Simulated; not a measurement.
# NiSb2: one candidate structure, part 3 of 3

Aim: relax NiSb2 from this start, rutile type (P4_2/mnm, No. 136), and see where it ends.

DFT PBE, scalar-relativistic, plane waves, PAW. The steps go on from the part before.

## 4. The relaxation

input.yaml reads:

```yaml
crystal:
  lattice:
    - [5.8921552393, 0.0, 0.0]
    - [0.0, 5.8921552393, 0.0]
    - [0.0, 0.0, 3.9863536341]
  atoms:
    - { symbol: Ni, position: [0.0, 0.0, 0.0] }
    - { symbol: Ni, position: [0.5, 0.5, 0.5] }
    - { symbol: Sb, position: [0.2996137456, 0.2996137456, 0.0] }
    - { symbol: Sb, position: [0.2003862544, 0.7996137456, 0.5] }
    - { symbol: Sb, position: [0.7003862544, 0.7003862544, 0.0] }
    - { symbol: Sb, position: [0.7996137456, 0.2003862544, 0.5] }
basis:
  ecutwfc: 420
kpoints:
  mp_grid: { grid: [6, 6, 10] }
hamiltonian:
  xc: pbe
scf:
  occupations: { method: gaussian, width: 0.1 }
output:
  forces: true
  stress: true
  eigenvalues: true
relax:
  adjacent_minimum: "off"
  f_tol: 0.01
  max_steps: 80
  cell: { stress_tol: 0.05 }
```

Started as:

```bash
$ dft run input.yaml --threads 1 --pin off --max-ram 2560MiB --backend cpu --events-out ev --progress --plain --runs-dir out
```

Standard output:

```text
Warning: RAYON_NUM_THREADS=1 ignored (pool sized by the plan → 1); use --threads N
Engine: dft, x86_64-unknown-linux-gnu
Pseudopotentials: kind: paw
Pseudopotential: Ni, paw, valence charge 18, recommended cutoff 420 eV (normal), Ni.paw
Pseudopotential: Sb, paw, valence charge 15, recommended cutoff 420 eV (normal), Sb.paw
Functional definition: PBE
  parameter kappa = 0.804
  parameter beta = 0.06672455060314922
  exchange = pbe_x(kappa = kappa, mu = beta*pi^2/3)
  correlation = pbe_c(beta = beta)
Crystal: 6 atoms, lattice volume = 138.396 Å³
Basis set: ecut = 420 eV, 2697 PW (Γ), exchange–correlation on 80×80×54 points (8 copies of the dense FFT grid, shifted against one another)
Bands: 58, of which v1, the nominal top of the filled ones, is band 48 counted from 1 (47 counted from 0)
Symmetry: 16 space group operations
Space group: P42/mnm (ITA 136), of the structure as read, at distance tolerance 5.2e-5 Å
k-points: 60 of 360
Non-local potential: Ni, projectors of the file, l = 0: 3, l = 1: 2, l = 2: 3, l = 3: 1
Non-local potential: Sb, projectors of the file, l = 0: 2, l = 1: 2, l = 2: 2, l = 3: 2
PAW form: soft (Blöchl's): semilocal exchange-correlation on the pseudo side does not see the compensation charge
PAW one-centre angular grid: Ni, 590 points (default); XC on 64 Gauss nodes
PAW one-centre angular grid: Sb, 590 points (default); XC on 64 Gauss nodes
Initial density: superposition of atomic densities (neutral atoms: chi_scale 0, normalization atom), corrected by the library's trained network
Initial wavefunctions: pseudopotential atomic-orbital guess
Functional: x = pbe(κ = 0.804, μ = 0.2195149727645171), c = pbe(β = 0.06672455060314922)
SCF iter   1: F=—  HF=-37617.415890 eV  |F-HF|=—  |Δ(HF+E_count)|=         —  Δρ=2.72e-3  dr2=4.18e-3  ethr=1.77e-3  ⟨swp⟩=7.8  Hψ=13841  notcnv=0  defer=6
preconditioner: auto → Kerker (q_TF=auto, 2.567 Å⁻¹)  [metal: Δε(μ)=0.004 eV  Ē_g=7.261 eV  σ=0.100 eV  W_gap=0.02  n_scr=38 (ndim 8)  ℏωp=20.0 eV  f_vac=0.000  D(μ)=3.84/eV (n_scr^D=30)]
SCF iter   2: F=—  HF=-37617.416297 eV  |F-HF|=—  |Δ(HF+E_count)|=   4.07e-4  Δρ=1.45e-3  dr2=1.63e-3  ethr=4.35e-6  ⟨swp⟩=2.1  Hψ=6887  notcnv=0  defer=9
SCF iter   3: F=—  HF=-37617.416522 eV  |F-HF|=—  |Δ(HF+E_count)|=   2.26e-4  Δρ=5.59e-4  dr2=3.93e-4  ethr=1.70e-6  ⟨swp⟩=2.0  Hψ=4216  notcnv=0  defer=9
SCF iter   4: F=—  HF=-37617.416512 eV  |F-HF|=—  |Δ(HF+E_count)|=   1.00e-5  Δρ=1.93e-4  dr2=8.46e-5  ethr=4.10e-7  ⟨swp⟩=2.1  Hψ=3658  notcnv=0  defer=9
SCF iter   5: F=—  HF=-37617.416459 eV  |F-HF|=—  |Δ(HF+E_count)|=   5.38e-5  Δρ=6.45e-5  dr2=9.28e-6  ethr=8.81e-8  ⟨swp⟩=2.0  Hψ=4382  notcnv=0  defer=9
SCF iter   6: F=—  HF=-37617.416459 eV  |F-HF|=—  |Δ(HF+E_count)|=   3.87e-7  Δρ=3.12e-5  dr2=1.63e-6  ethr=9.67e-9  ⟨swp⟩=2.0  Hψ=4443  notcnv=0  defer=9
SCF iter   7: F=—  HF=-37617.416459 eV  |F-HF|=—  |Δ(HF+E_count)|=   1.07e-7  Δρ=1.46e-5  dr2=3.33e-7  ethr=1.70e-9  ⟨swp⟩=2.5  Hψ=4973  notcnv=0  defer=9
SCF iter   8: F=-37617.416459 eV  HF=-37617.416459 eV  |F-HF|=1.67e-9  |Δ(HF+E_count)|=   2.66e-8  Δρ=2.32e-6  dr2=9.55e-9  ethr=1.04e-10  ⟨swp⟩=9.1  Hψ=13500  notcnv=0
SCF 1 converged in 8 iterations: F = -37617.416459 eV  dr2 = 9.55e-9
relax step   1: F+E_penalty+E_count = -37617.41645906 eV  Δ(F+E_penalty+E_count) = +0.000e0 eV  max|allowed force component| = 6.564e-3 eV/Å  Δτ_max = 0.0000 Å  P = -0.123 GPa  Ω = 138.396 Å³  (8 SCF iters, dr2 threshold 1.00e-7 eV, accepted)
Crystal: 6 atoms, lattice volume = 138.123 Å³
Initial density: handed on by an earlier stage of this run
Initial wavefunctions: those handed on with the density
iter 1 solved again at ethr=1.96e-7 eV; its pass at ethr=3.10e-3 eV (dr2=1.88e-4 eV) is discarded
SCF iter   1: F=—  HF=-37617.416944 eV  |F-HF|=—  |Δ(HF+E_count)|=         —  Δρ=5.05e-4  dr2=2.49e-4  ethr=1.96e-7  ⟨swp⟩=3.0  Hψ=16986  notcnv=0
preconditioner: auto → Kerker (q_TF=auto, 2.568 Å⁻¹)  [metal: Δε(μ)=0.014 eV  Ē_g=7.273 eV  σ=0.100 eV  W_gap=0.08  n_scr=38 (ndim 8)  ℏωp=20.0 eV  f_vac=0.000  D(μ)=3.66/eV (n_scr^D=30)]
SCF iter   2: F=—  HF=-37617.416861 eV  |F-HF|=—  |Δ(HF+E_count)|=   8.32e-5  Δρ=2.34e-4  dr2=7.29e-5  ethr=1.96e-7  ⟨swp⟩=1.0  Hψ=3480  notcnv=0
SCF iter   3: F=—  HF=-37617.416850 eV  |F-HF|=—  |Δ(HF+E_count)|=   1.08e-5  Δρ=6.52e-5  dr2=8.43e-6  ethr=7.59e-8  ⟨swp⟩=1.5  Hψ=3559  notcnv=0
SCF iter   4: F=—  HF=-37617.416850 eV  |F-HF|=—  |Δ(HF+E_count)|=   6.58e-7  Δρ=2.38e-5  dr2=5.38e-7  ethr=8.78e-9  ⟨swp⟩=2.0  Hψ=4138  notcnv=0
iter 5 did not close the SCF: its close was put off for the readings that it lacked (scf_convergence_deferred on its scf_iter line)
SCF iter   5: F=-37617.416850 eV  HF=-37617.416850 eV  |F-HF|=1.43e-8  |Δ(HF+E_count)|=   4.34e-8  Δρ=4.90e-6  dr2=4.98e-8  ethr=5.61e-10  ⟨swp⟩=2.0  Hψ=4863  notcnv=0
SCF iter   6: F=-37617.416850 eV  HF=-37617.416850 eV  |F-HF|=2.18e-9  |Δ(HF+E_count)|=   1.33e-9  Δρ=1.96e-6  dr2=9.42e-9  ethr=5.18e-11  ⟨swp⟩=2.4  Hψ=10966  notcnv=0
SCF 2 converged in 6 iterations: F = -37617.416850 eV  dr2 = 9.42e-9
relax step   2: F+E_penalty+E_count = -37617.41684967 eV  Δ(F+E_penalty+E_count) = -3.906e-4 eV  max|allowed force component| = 1.267e-2 eV/Å  Δτ_max = 0.0035 Å  P = +0.033 GPa  Ω = 138.123 Å³  energy of the carried Pulay correction = +7.564e-5 eV  (6 SCF iters, dr2 threshold 3.35e-7 eV, accepted)
Crystal: 6 atoms, lattice volume = 138.155 Å³
iter 1 solved again at ethr=1.50e-8 eV; its pass at ethr=3.10e-3 eV (dr2=1.44e-5 eV) is discarded
SCF iter   1: F=—  HF=-37617.417070 eV  |F-HF|=—  |Δ(HF+E_count)|=         —  Δρ=1.90e-4  dr2=1.58e-5  ethr=1.50e-8  ⟨swp⟩=3.0  Hψ=17111  notcnv=0
preconditioner: auto → Kerker (q_TF=auto, 2.568 Å⁻¹)  [metal: Δε(μ)=0.015 eV  Ē_g=7.270 eV  σ=0.100 eV  W_gap=0.08  n_scr=38 (ndim 8)  ℏωp=20.0 eV  f_vac=0.000  D(μ)=3.70/eV (n_scr^D=30)]
SCF iter   2: F=—  HF=-37617.417010 eV  |F-HF|=—  |Δ(HF+E_count)|=   5.99e-5  Δρ=9.07e-5  dr2=4.89e-6  ethr=1.50e-8  ⟨swp⟩=1.0  Hψ=3480  notcnv=0
SCF iter   3: F=—  HF=-37617.417010 eV  |F-HF|=—  |Δ(HF+E_count)|=   4.13e-7  Δρ=1.39e-5  dr2=2.84e-7  ethr=5.10e-9  ⟨swp⟩=2.4  Hψ=4398  notcnv=0
iter 4 did not close the SCF: its close was put off for the readings that it lacked (scf_convergence_deferred on its scf_iter line)
SCF iter   4: F=-37617.417010 eV  HF=-37617.417010 eV  |F-HF|=1.67e-8  |Δ(HF+E_count)|=   2.60e-8  Δρ=5.52e-6  dr2=2.63e-8  ethr=2.96e-10  ⟨swp⟩=2.3  Hψ=5070  notcnv=0
iter 5 did not close the SCF: its close was put off for the readings that it lacked (scf_convergence_deferred on its scf_iter line)
SCF iter   5: F=-37617.417010 eV  HF=-37617.417010 eV  |F-HF|=1.86e-9  |Δ(HF+E_count)|=  1.75e-10  Δρ=1.64e-6  dr2=3.05e-9  ethr=2.74e-11  ⟨swp⟩=2.1  Hψ=5384  notcnv=0
SCF iter   6: F=-37617.417010 eV  HF=-37617.417010 eV  |F-HF|=3.64e-11  |Δ(HF+E_count)|=  1.09e-10  Δρ=3.75e-7  dr2=2.03e-10  ethr=3.17e-12  ⟨swp⟩=2.4  Hψ=10693  notcnv=0
SCF 3 converged in 6 iterations: F = -37617.417010 eV  dr2 = 2.03e-10
relax step   3: F+E_penalty+E_count = -37617.41700985 eV  Δ(F+E_penalty+E_count) = -1.602e-4 eV  max|allowed force component| = 1.452e-3 eV/Å  Δτ_max = 0.0025 Å  P = +0.018 GPa  Ω = 138.155 Å³  energy of the carried Pulay correction = +6.681e-5 eV  (6 SCF iters, dr2 threshold 3.20e-8 eV, accepted)
Initial wavefunctions: pseudopotential atomic-orbital guess (no wavefunctions were taken with the density)
iter 1 solved again at ethr=2.86e-7 eV; its pass at ethr=3.10e-3 eV (dr2=2.74e-4 eV) is discarded
SCF iter   1: F=—  HF=-37617.416976 eV  |F-HF|=—  |Δ(HF+E_count)|=         —  Δρ=5.17e-5  dr2=7.93e-8  ethr=2.86e-7  ⟨swp⟩=3.0  Hψ=21961  notcnv=0
eigensolver tolerance schedule: the retry pair's looser diagonalisation over-reported the residual by 3458.15 of it (diagonalisation noise at 0.47 of the residual, at the tolerance the schedule requests for it); recorded, not acted on — ethr = c·dr2/N_el stays at c = 1.0e-1
preconditioner: auto → Kerker (q_TF=auto, 2.568 Å⁻¹)  [metal: Δε(μ)=0.014 eV  Ē_g=7.270 eV  σ=0.100 eV  W_gap=0.08  n_scr=38 (ndim 8)  ℏωp=20.0 eV  f_vac=0.000  D(μ)=3.70/eV (n_scr^D=30)]
SCF iter   2: F=—  HF=-37617.416939 eV  |F-HF|=—  |Δ(HF+E_count)|=   3.67e-5  Δρ=2.63e-5  dr2=2.20e-8  ethr=8.26e-11  ⟨swp⟩=3.3  Hψ=7867  notcnv=0
SCF iter   3: F=—  HF=-37617.416948 eV  |F-HF|=—  |Δ(HF+E_count)|=   8.47e-6  Δρ=1.28e-6  dr2=7.05e-10  ethr=2.29e-11  ⟨swp⟩=1.0  Hψ=3480  notcnv=0
iter 4 did not close the SCF: its close was put off for the readings that it lacked (scf_convergence_deferred on its scf_iter line)
SCF iter   4: F=-37617.416948 eV  HF=-37617.416948 eV  |F-HF|=1.46e-11  |Δ(HF+E_count)|=   6.91e-9  Δρ=2.11e-7  dr2=3.70e-11  ethr=1.00e-12  ⟨swp⟩=2.3  Hψ=4832  notcnv=0
iter 5 did not close the SCF: its close was put off for the readings that it lacked (scf_convergence_deferred on its scf_iter line)
SCF iter   5: F=-37617.416948 eV  HF=-37617.416948 eV  |F-HF|=1.46e-11  |Δ(HF+E_count)|=  7.28e-12  Δρ=9.57e-8  dr2=1.22e-11  ethr=1.00e-12  ⟨swp⟩=1.0  Hψ=3480  notcnv=0
iter 6 did not close the SCF: its close was put off for the readings that it lacked (scf_convergence_deferred on its scf_iter line)
SCF iter   6: F=-37617.416948 eV  HF=-37617.416948 eV  |F-HF|=1.46e-11  |Δ(HF+E_count)|=  2.91e-11  Δρ=2.60e-8  dr2=1.54e-12  ethr=1.00e-12  ⟨swp⟩=1.0  Hψ=3480  notcnv=0
iter 7 did not close the SCF: its close was put off for the readings that it lacked (scf_convergence_deferred on its scf_iter line)
SCF iter   7: F=-37617.416948 eV  HF=-37617.416948 eV  |F-HF|=1.46e-11  |Δ(HF+E_count)|=    0.00e0  Δρ=1.84e-8  dr2=6.05e-13  ethr=1.00e-12  ⟨swp⟩=1.0  Hψ=3480  notcnv=0
SCF iter   8: F=-37617.416948 eV  HF=-37617.416948 eV  |F-HF|=2.91e-11  |Δ(HF+E_count)|=    0.00e0  Δρ=4.62e-9  dr2=2.09e-14  ethr=1.00e-12  ⟨swp⟩=2.2  Hψ=8257  notcnv=0
SCF 4 converged in 8 iterations: F = -37617.416948 eV  dr2 = 2.09e-14
relax step   4: F+E_penalty+E_count = -37617.41694795 eV  Δ(F+E_penalty+E_count) = +6.190e-5 eV  max|allowed force component| = 1.449e-3 eV/Å  Δτ_max = 0.0000 Å  P = +0.018 GPa  Ω = 138.155 Å³  stress off target by 2.41e-2 GPa  SCF on the basis re-selected at this cell (its energy is not comparable with the rows above)  (8 SCF iters)
basis re-selected at this cell: Δ(F+E_penalty+E_count) = +6.190e-5 eV, ΔP = +0.000 GPa vs the last step (what re-selecting the basis moved, of the pressure what is left beyond the Pulay correction that the steps carried, after the strain that the cell walked since its last selection, with what the two solves' SCF thresholds leave and, on support functions, any second-order correction that the steps lacked; it is no measure of the basis error at this ecutwfc). This SCF's stress stands 2.41e-2 GPa from its target on what of the cell is left free (relax.cell.stress_tol is 5.00e-2 GPa) and its largest allowed force component is 1.45e-3 eV/Å (relax.f_tol is 1.00e-2 eV/Å): within both
SCF converged after 8 iterations
Free energy (F): -37617.416948 eV
Harris-Foulkes:  -37617.416948 eV  (|F-HF|=2.91e-11)
Internal energy: -37617.398455 eV  (E = F + TS)
E sigma→0 (E₀):  -37617.407702 eV
Entropy (-TS):   -0.018493 eV (-3.082 meV/atom)
Fermi energy:    11.629780 eV
--- Per-component energies (eV) ---
  E_band       = -1391.012414
  E_kinetic    = 1396.308097
  E_local      = -15951.235814  (includes V_loc(G=0)·N_el)
  E_nonlocal   = 2727.069217
  E_hartree    = 7041.597990
  E_xc         = -723.115079
  E_vxc        = -603.464286  (∫ρ·V_xc dr)
  E_paw        = -21568.826220  (= ΣΔE_a)
  E_vpaw       = -3042.886644  (= ΣTr[D̂ρ^β])
  E_aug_tail   = 0.001022  (compensation charges beyond the density's cutoff)
  E_ewald      = -10539.197669
  E_smearing   = -0.018493  (= −TS)
  E_closure    = 0.000000  (closes the sum)
  Σ components = -37617.416948   (vs F -37617.416948, Δ=0.00e0)
--- Forces (eV/Å), atoms counted from 1 ---
  atom   1  Ni     0.00000000     0.00000000    -0.00000000
  atom   2  Ni    -0.00000000     0.00000000     0.00000000
  atom   3  Sb     0.00144853     0.00144853    -0.00000000
  atom   4  Sb    -0.00144853     0.00144853     0.00000000
  atom   5  Sb    -0.00144853    -0.00144853     0.00000000
  atom   6  Sb     0.00144853    -0.00144853    -0.00000000
  max |Σ_I F_I| component: 8.67e-19 eV/Å
--- Stress (GPa, compression-positive) ---
        0.024060      -0.000000      -0.000000
       -0.000000       0.024060       0.000000
       -0.000000       0.000000       0.006053
  P = ⅓ Tr σ = 0.0181 GPa (0.181 kbar)
--- Band table (eV; the first three rows and the last of 60) ---
  k-point 0: bands = ["-91.7945", "-91.7945", "-52.3184", "-52.3184", "-52.2102", "-52.2102", "-52.0995", "-52.0995", "-17.6328", "-17.6232", "-17.6101", "-17.6101", "-17.6007", "-17.5878", "-17.5856", "-17.5856", "-17.5820", "-17.5820", "-17.5591", "-17.5529", "-17.5516", "-17.5491", "-17.5345", "-17.5120", "-17.5120", "-17.5106", "-17.5106", "-17.5037", "-0.5775", "2.5325", "2.5325", "2.9814", "5.7142", "6.8054", "7.9171", "8.6696", "8.6696", "8.9636", "8.9636", "9.4253", "9.4466", "9.4466", "9.4855", "9.5197", "9.5379", "10.4396", "10.6124", "13.1444", "13.4049", "14.1226", "14.1226", "14.4957", "14.6180", "14.6180", "14.9405", "15.9938", "16.8986", "16.8986"]
  k-point 1: bands = ["-91.7945", "-91.7945", "-52.3184", "-52.3184", "-52.2103", "-52.2102", "-52.0995", "-52.0995", "-17.6325", "-17.6230", "-17.6100", "-17.6100", "-17.6004", "-17.5865", "-17.5855", "-17.5855", "-17.5817", "-17.5817", "-17.5611", "-17.5530", "-17.5504", "-17.5485", "-17.5339", "-17.5126", "-17.5126", "-17.5096", "-17.5096", "-17.5053", "-0.4885", "2.5770", "2.5770", "2.9911", "5.7164", "6.8945", "7.9347", "8.4861", "8.4861", "8.7956", "9.1989", "9.1989", "9.4400", "9.4400", "9.5145", "9.5166", "9.6662", "10.4402", "10.8768", "12.4998", "13.2036", "13.2036", "13.2950", "14.0203", "14.8170", "14.8170", "15.4714", "15.8671", "17.7110", "17.7110"]
  k-point 2: bands = ["-91.7945", "-91.7945", "-52.3184", "-52.3184", "-52.2103", "-52.2103", "-52.0995", "-52.0995", "-17.6314", "-17.6228", "-17.6098", "-17.6098", "-17.5992", "-17.5851", "-17.5851", "-17.5830", "-17.5813", "-17.5813", "-17.5661", "-17.5542", "-17.5470", "-17.5465", "-17.5324", "-17.5137", "-17.5137", "-17.5099", "-17.5075", "-17.5075", "-0.2241", "2.7000", "2.7000", "2.9540", "5.7288", "7.1575", "7.9691", "8.1320", "8.2635", "8.2635", "9.3584", "9.3584", "9.4305", "9.4884", "9.6091", "9.6091", "9.6908", "10.4449", "11.1881", "11.2033", "12.0933", "12.0933", "13.0266", "13.2627", "14.4957", "14.4957", "15.1941", "16.8710", "18.7043", "19.4287"]
  k-point 59: bands = ["-91.7945", "-91.7945", "-52.3184", "-52.3184", "-52.2105", "-52.2105", "-52.0995", "-52.0995", "-17.6211", "-17.6211", "-17.6120", "-17.6120", "-17.5998", "-17.5998", "-17.5892", "-17.5892", "-17.5832", "-17.5832", "-17.5525", "-17.5525", "-17.5408", "-17.5408", "-17.5248", "-17.5248", "-17.5093", "-17.5093", "-17.5025", "-17.5025", "2.0366", "2.0366", "2.6799", "2.6799", "5.6806", "5.6806", "6.6217", "6.6217", "8.6628", "8.6628", "9.1087", "9.1087", "9.3361", "9.3361", "9.6904", "9.6904", "9.7523", "9.7523", "12.6706", "12.6706", "12.9646", "12.9646", "13.2426", "13.2426", "13.3854", "13.3854", "16.3057", "16.3057", "17.0404", "17.0404"]
--- Relaxed structure (3 steps of the walk, 3 accepted, 1 SCFs on fresh bases) ---
  F+E_penalty+E_count = -37617.41694795 eV   max|allowed force component| = 1.449e-3 eV/Å   (the final SCF, on the basis selected at the relaxed cell)
  cell:  # Å, volume = 138.1549 Å³
    - [5.896286012460275, 3.8392346235962567e-34, 7.020314740290299e-33]
    - [3.8392346235962567e-34, 5.896286012460275, 1.2066165959873949e-33]
    - [4.452762196232687e-33, 8.163397359759925e-34, 3.9738305296892418]
  atoms:
    - { symbol: Ni, position: [-3.0667956756411795e-20, 3.0667956756411783e-20, 8.728436054117237e-36] }
    - { symbol: Ni, position: [0.5, 0.5, 0.5] }
    - { symbol: Sb, position: [0.2995006903645604, 0.2995006903645604, 2.809612794717198e-34] }
    - { symbol: Sb, position: [0.2004993096354396, 0.7995006903645605, 0.5] }
    - { symbol: Sb, position: [0.7004993096354396, 0.7004993096354396, -2.987955974633754e-34] }
    - { symbol: Sb, position: [0.7995006903645605, 0.2004993096354396, 0.5] }
```

Run time: 70 s. Hardware: 1 thread of INTEL XEON PLATINUM 8581C at 2.10GHz (Emerald Rapids), shared host; peak memory 0.68 GiB.

Relaxation path:

```csv
step,E - E(step 1) (eV/cell),largest force component (eV/Å),pressure (GPa),volume (Å³)
1,0.0000,0.0066,-0.12,138.40
2,-0.0004,0.0127,0.03,138.12
3,-0.0006,0.0015,0.02,138.15
4,-0.0005,0.0014,0.02,138.15
```

Step 1 is the start. Step 4 repeats the geometry before it on a plane-wave basis chosen anew for that cell, so its energy need not be comparable with the rows above.

|  | before | after | change |
| --- | --- | --- | --- |
| a (Å) | 5.892 | 5.896 | +0.1 % |
| b (Å) | 5.892 | 5.896 | +0.1 % |
| c (Å) | 3.986 | 3.974 | -0.3 % |
| volume (Å³/atom) | 23.07 | 23.03 | -0.2 % |
| shortest distance (Å) | 2.497 | 2.497 | 0.0 % |
| space group (0.01 Å) | P4_2/mnm | P4_2/mnm | same |

Forces and stress were held to the start's 16 operations: a distortion of lower symmetry was not tested.

## 5. Changed: mp_grid.shift [0.5, 0.5, 0.5]

input.yaml reads:

```yaml
crystal:
  lattice:
    - [5.8962860125, 0.0, 0.0]
    - [0.0, 5.8962860125, 0.0]
    - [0.0, 0.0, 3.9738305297]
  atoms:
    - { symbol: Ni, position: [0.0, 0.0, 0.0] }
    - { symbol: Ni, position: [0.5, 0.5, 0.5] }
    - { symbol: Sb, position: [0.2995006904, 0.2995006904, 0.0] }
    - { symbol: Sb, position: [0.2004993096, 0.7995006904, 0.5] }
    - { symbol: Sb, position: [0.7004993096, 0.7004993096, 0.0] }
    - { symbol: Sb, position: [0.7995006904, 0.2004993096, 0.5] }
basis:
  ecutwfc: 420
kpoints:
  mp_grid: { grid: [6, 6, 10], shift: [0.5, 0.5, 0.5] }
hamiltonian:
  xc: pbe
scf:
  occupations: { method: gaussian, width: 0.1 }
output:
  forces: true
  eigenvalues: true
  stress: true
```

Started as:

```bash
$ dft run input.yaml --threads 1 --pin off --max-ram 2560MiB --backend cpu --events-out ev --progress --plain --runs-dir out
```

Standard output (excerpt; [...] marks lines left out):

```text
Warning: RAYON_NUM_THREADS=1 ignored (pool sized by the plan → 1); use --threads N
[...]
[... 4 set-up lines as earlier in the session ...]
[...]
Crystal: 6 atoms, lattice volume = 138.155 Å³
[...]
  atom   3  Sb     0.01001347     0.01001347    -0.00000000
  atom   4  Sb    -0.01001347     0.01001347     0.00000000
  atom   5  Sb    -0.01001347    -0.01001347     0.00000000
  atom   6  Sb     0.01001347    -0.01001347    -0.00000000
[...]
--- Stress (GPa, compression-positive) ---
       -0.101317      -0.000000      -0.000000
       -0.000000      -0.101317      -0.000000
       -0.000000      -0.000000       0.436984
  P = ⅓ Tr σ = 0.0781 GPa (0.781 kbar)
--- Band table (eV; the first three rows and the last of 30) ---
[...]
```

It took 7.6 s on 1 thread of INTEL XEON PLATINUM 8581C at 2.10GHz (Emerald Rapids), shared host; peak memory 0.54 GiB.

| run | ending | energy change | pressure (GPa) | gap (eV) | force (eV/Å) | cycles | time |
| --- | --- | --- | --- | --- | --- | --- | --- |
| step 4 | converged | 0 | 0.0 | 0.00 | 0.00 | - | 70 s |
| variant | converged | +2.8 meV/atom | 0.1 | 0.00 | 0.01 | 8 | 7.6 s |

Changing the k-point mesh moves the energy by +2.8 meV/atom. The energy is not variational in the mesh, so the sign tells nothing.

## 6. Results

What follows sums up all 3 parts. Changes of volume or cell count from the first structure of part 1.

Formation energies count from the elements, computed with the same settings in runs not shown here.

```
                          quantity                                                                      value
                              cell  a = 5.896 Å, b = 5.896 Å, c = 3.974 Å, α = 90.00°, β = 90.00°, γ = 90.00°
                       space group                                                         P4_2/mnm (No. 136)
                            volume                                                              23.03 Å³/atom
                   gap on the mesh                                                               none (metal)
formation energy from the elements                                                             -0.002 eV/atom
```

**Reading.** The space group stayed P4_2/mnm, and from the first guess the volume went from 21.62 to 23.03 Å³/atom. Its formation energy is near zero. Spin-orbit coupling is left out for Sb. A spin-polarised run here lost its starting moments, which speaks against magnetism, though one start doesn't rule it out.
